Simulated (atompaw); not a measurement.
**A PAW (atompaw) potential for germanium, from input to tests**

Aim: build the potential from the settings below, then test how well it stands in for the atom: scattering, ghost states and the plane-wave cutoff that it needs.

Program: atompaw 4.2.0.5. Reference atom: PBE, scalar-relativistic, spherical and spin-unpolarised. All values are calculated.

## Step 1: The design

The settings as typed:

| Property | Result |
| --- | --- |
| element | germanium (Ge, Z = 32) |
| type | PAW |
| frozen core | [Ar] |
| valence charge | 14 |
| reference configuration | 3d10 4s2 4p2 |
| partial waves | 4s (bound): rc 1.90 bohr; 4s channel at -0.45 Ry: rc 1.90 bohr; 4p (bound): rc 1.80 bohr; 4p channel at 2.75 Ry: rc 1.90 bohr; 3d (bound): rc 0.60 bohr; 3d channel at -0.4 Ry: rc 0.60 bohr; 4f channel at 0.1 Ry: rc 1.85 bohr; 4f channel at 0.5 Ry: rc 1.90 bohr |
| local potential | troulliermartins scheme with l = 4 at 1 Ry, radius 1.45 bohr |
| core correction | smooth core density matched at 1.40 bohr |
| augmentation charge | sinc compensation charge, radius 1.50 bohr; PAW radius 1.90 bohr; waves and projectors: custom polynom vanderbiltortho |

## Step 2: The generation run

Ge.input reads:

```
Ge 32
GGA-PBE scalarrelativistic loggrid 1500 logderivrange -4 5 226
4 4 3 0 0 0
4 1 2
0 0 0
c
c
c
v
c
c
v
v
3
1.90 1.50 1.45 1.40
y
-0.45
n
y
2.75
n
y
-0.4
n
y
0.1
y
0.5
n
custom polynom vanderbiltortho sinc
4 1 troulliermartins
1.90
1.90
1.80
1.90
0.60
0.60
1.85
1.90
PWSCFOUT
UPFDX 0.0125d0 UPFXMIN -7.d0 UPFZMESH 32.d0
END
```

Started as:

```
$ atompaw < Ge.input > Ge.log
```

Output in the file Ge (summary file):

```text
 Completed calculations for Ge (AE)

 Exchange-correlation type: GGA, Perdew-Burke-Ernzerhof

 Radial integration grid is logarithmic 
 r0 =   2.6318935E-04 h =   8.4220592E-03   n =      1500 rmax =   8.0000000E+01

 Scalar relativistic calculation

 AEatom converged in  45 iterations
   nz     =  32.00
   delta  =       7.277161773879E-17

 All Electron Orbital energies:         
  n  l      occupancy      energy
  1  0      2.0000000E+00 -8.0563144E+02
  2  0      2.0000000E+00 -1.0082498E+02
  3  0      2.0000000E+00 -1.2383854E+01
  4  0      2.0000000E+00 -8.6224754E-01
  2  1      6.0000000E+00 -8.8103621E+01
  3  1      6.0000000E+00 -8.4979466E+00
  4  1      2.0000000E+00 -2.8630833E-01
  3  2      1.0000000E+01 -2.1543072E+00

 Total energy
   Total                    :    -4197.66637632372294

 ---
 Completed calculations for Ge (SC)

 Exchange-correlation type: GGA, Perdew-Burke-Ernzerhof

 Radial integration grid is logarithmic 
 r0 =   2.6318935E-04 h =   8.4220592E-03   n =      1500 rmax =   8.0000000E+01

 Scalar relativistic calculation

 SCatom converged in   3 iterations
   nz     =  32.00
   delta  =       1.432108483778E-17

 Valence Electron Orbital energies:         
  n  l      occupancy      energy
   4  0      2.0000000E+00 -8.6224754E-01
   4  1      2.0000000E+00 -2.8630833E-01
   3  2      1.0000000E+01 -2.1543072E+00

 Total energy
   Total                    :    -4197.66637632101083
   Valence                  :     -315.20932603732518

 PAW parameters: 
       lmax =            3
         rc =    1.9012227197117848     
        irc =         1056
   rc_shape =    1.5017674921216764     
    rc_vloc =    1.4520095610576165     
    rc_core =    1.4038999662987448     
   Vloc: Norm-conserving Troullier-Martins with l= 4;e=   1.0000E+00
   Projector type: polynomial pseudization + Vanderbilt ortho.
   Sinc^2 compensation charge shape zeroed at   1.5018E+00

 Number of basis functions     8
 No.   n  nodes  l      Energy         Cp coeff         Occ
  1    4    3    0   -0.8622475E+00  0.1919824E+04  0.2000000E+01
  2  999    4    0   -0.4500000E+00  0.7365359E+03  0.0000000E+00
  3    4    2    1   -0.2863083E+00  0.5983796E+03  0.2000000E+01
  4  999    3    1    0.2750000E+01  0.1089729E+02  0.0000000E+00
  5    3    0    2   -0.2154307E+01 -0.1863381E+03  0.1000000E+02
  6  999    1    2   -0.4000000E+00 -0.4850233E+03  0.0000000E+00
  7  999    0    3    0.1000000E+00  0.6349547E+05  0.0000000E+00
  8  999    1    3    0.5000000E+00  0.4716711E+05  0.0000000E+00

 Eigenvalues of overlap operator (in the basis of projectors):
    1        1.12649147E-01
    2        1.61075789E-01
    3        1.68584560E+00
    4        6.83070827E+01
    5        8.90866742E+03
    6        7.45778689E+04
    7        1.06632191E+05
    8        8.88487395E+09

 Orbital leakage outside PAW augmentation regions
   orb  is_core?  %out_of_sphere
   1 0    T           0.00
   2 0    T           0.00
   3 0    T           0.02
   4 0    F          55.35
   2 1    T           0.00
   3 1    T           0.08
   4 1    F          78.71
   3 2    F           1.51

 Summary of PAW energies
   Total valence energy     :   -315.20933566743929
   Smooth energy            :    172.37326239180786
   One center               :   -487.58259805924712
   Smooth kinetic           :    217.71112459959343
   Vloc energy              :    -33.57890167939620
   Smooth exch-corr         :    -23.26505820894524
   One-center xc            :   -135.72866373308901
```

Wall time 14 s (1 thread of Intel Xeon Platinum 8259CL at 2.50GHz, shared host).

Partial waves on a coarse radial grid (AE all-electron, PS pseudo):

```
r (bohr)   3d AE   3d PS    4s AE   4s PS
   0.073  0.0830  0.0169   0.0571  0.0287
   0.146  0.3462  0.1219   0.2124  0.0579
   0.219  0.6477  0.3469   0.0853  0.0880
   0.292  0.8916  0.6453  -0.1180  0.1194
   0.365  1.0511  0.9217  -0.2722  0.1525
   0.438  1.1321  1.0944  -0.3421  0.1875
   0.512  1.1519  1.1486  -0.3344  0.2250
   0.585  1.1290  1.1290  -0.2711  0.2639
   0.658  1.0796  1.0796  -0.1739  0.3046
   0.731  1.0152  1.0152  -0.0599  0.3469
   0.804  0.9434  0.9434   0.0589  0.3903
   0.877  0.8695  0.8695   0.1744  0.4342
   0.950  0.7964  0.7964   0.2819  0.4781
   1.023  0.7261  0.7261   0.3786  0.5212
   1.096  0.6598  0.6598   0.4633  0.5627
   1.169  0.5980  0.5980   0.5357  0.6018
   1.242  0.5410  0.5410   0.5962  0.6378
   1.315  0.4886  0.4886   0.6454  0.6700
   1.388  0.4408  0.4408   0.6843  0.6977
   1.462  0.3968  0.3968   0.7142  0.7207
   1.535  0.3575  0.3575   0.7353  0.7381
   1.608  0.3219  0.3219   0.7491  0.7501
   1.681  0.2897  0.2897   0.7565  0.7567
   1.754  0.2607  0.2607   0.7582  0.7583
   1.827  0.2345  0.2345   0.7551  0.7551
   1.900  0.2109  0.2109   0.7479  0.7479
```

## Step 3: Scattering by logarithmic derivatives

Taken from the files of the generation run. The phase is arctan(r·u′/u) with u = r·R, unwrapped, with energies in Ry. A pole is an energy at which the radial function vanishes at the test radius. The pseudo phase is shifted by a multiple of π to meet the all-electron one at the reference energy. Levels narrower than the energy grid can be missing from the poles. The last column is the largest difference on the grid between −1 and +1 Ry.

| channel | radius (bohr) | reference (Ry) | poles AE | poles PS | window around the reference with phases within 0.05 rad (Ry) | largest difference near zero (rad) |
| --- | --- | --- | --- | --- | --- | --- |
| s | 1.90 | -0.86 | 2.70 | 2.70 | the whole range | 0.000 |
| p | 1.90 | -0.29 | 4.33 | 4.32 | the whole range | 0.000 |
| d | 1.90 | -2.15 | -2.01 | -2.01 | the whole range | 0.000 |
| f | 1.90 | 0.10 | none | 2.34 | below 2.2 | 0.000 |

Phases (rad) along the scan:

```
E (Ry)    p AE    p PS    f AE    f PS
 -4.00   1.271   1.270   1.360   1.359
 -3.52   1.246   1.245   1.351   1.351
 -3.04   1.214   1.213   1.342   1.342
 -2.56   1.172   1.172   1.331   1.331
 -2.08   1.115   1.115   1.319   1.319
 -1.60   1.032   1.032   1.306   1.306
 -1.12   0.903   0.903   1.290   1.290
 -0.64   0.683   0.683   1.270   1.270
 -0.16   0.284   0.284   1.247   1.247
  0.32  -0.309  -0.309   1.218   1.218
  0.80  -0.811  -0.811   1.182   1.182
  1.28  -1.101  -1.101   1.133   1.133
  1.76  -1.264  -1.264   1.067   1.066
  2.24  -1.366  -1.366   0.969   0.937
  2.72  -1.436  -1.436   0.816  -2.296
  3.20  -1.487  -1.487   0.557  -2.533
  3.68  -1.527  -1.527   0.121  -2.916
  4.16  -1.560  -1.561  -0.432  -3.427
  4.64  -1.589  -1.589  -0.858  -3.866
```

## Step 4: Cutoff and ghost test in a Bessel basis

This step uses the generator's waves and projectors in a separate script. Basis: spherical Bessel functions vanishing at 20 bohr, q² up to the cutoff; potential fixed at the reference.

All-electron valence levels (Ry): 4s -0.8622, 4p -0.2863, 3d -2.1543. The lowest levels of each channel (Ry) by cutoff; the last column sums, over occupied levels, occupation times the distance from the level at 400 Ry. A positive value at high cutoff is not a bound level.

```
cutoff (Ry)      s #1     s #2      p #1     p #2     d #1    f #1  Σ f·Δε (mRy)
          8   -0.8601  -0.0331   -0.2979   0.0231   0.0520  0.1080       22076.0
         25  -18.7661  -0.8621  -25.1691  -0.2862   0.0484  0.1080       22013.2
         50  -23.9947  -0.8622  -25.7215  -0.2863   0.0159  0.1080       21688.1
        100  -24.1973  -0.8622  -25.7434  -0.2863  -0.8154  0.1080       13375.1
        180  -24.1995  -0.8622  -25.7438  -0.2863  -2.0622  0.1080         907.4
        400  -24.1996  -0.8622  -25.7439  -0.2863  -2.1529  0.1080           0.0
```

The sum stays within 10 mRy only somewhere over 300 Ry and within 1 mRy only somewhere over 300 Ry. The sum leaves out empty levels, which can need more. Ghost test: ghost states, bound below the all-electron valence or empty levels of the same l: p at -350.3 eV, s at -329.3 eV.

## Step 5: Results

| quantity | value |
| --- | --- |
| cutoffs for 10 and 1 mRy, occupied levels | over 300 Ry and over 300 Ry |
| bound ghosts | p at -350.26 eV, s at -329.25 eV |
| largest phase difference near zero energy, channels read | 0.000 rad |
| lowest eigenvalue of the overlap (Bessel basis) | 0.061 (s) |
| share of valence orbitals outside the PAW sphere | 4s 55 %, 4p 79 %, 3d 2 % |
| UPF file | written |

It has a bound ghost (p, s), a state that the atom doesn't have, and that rules the file out. The potential is very hard: the looser tolerance needs over 300 Ry. The slowest occupied level is 3d: taken alone it needs over 300 Ry to come within 1 mRy, against 21 Ry for 4p. Near zero energy the phases of the channels with partial waves agree within 0.001 rad.
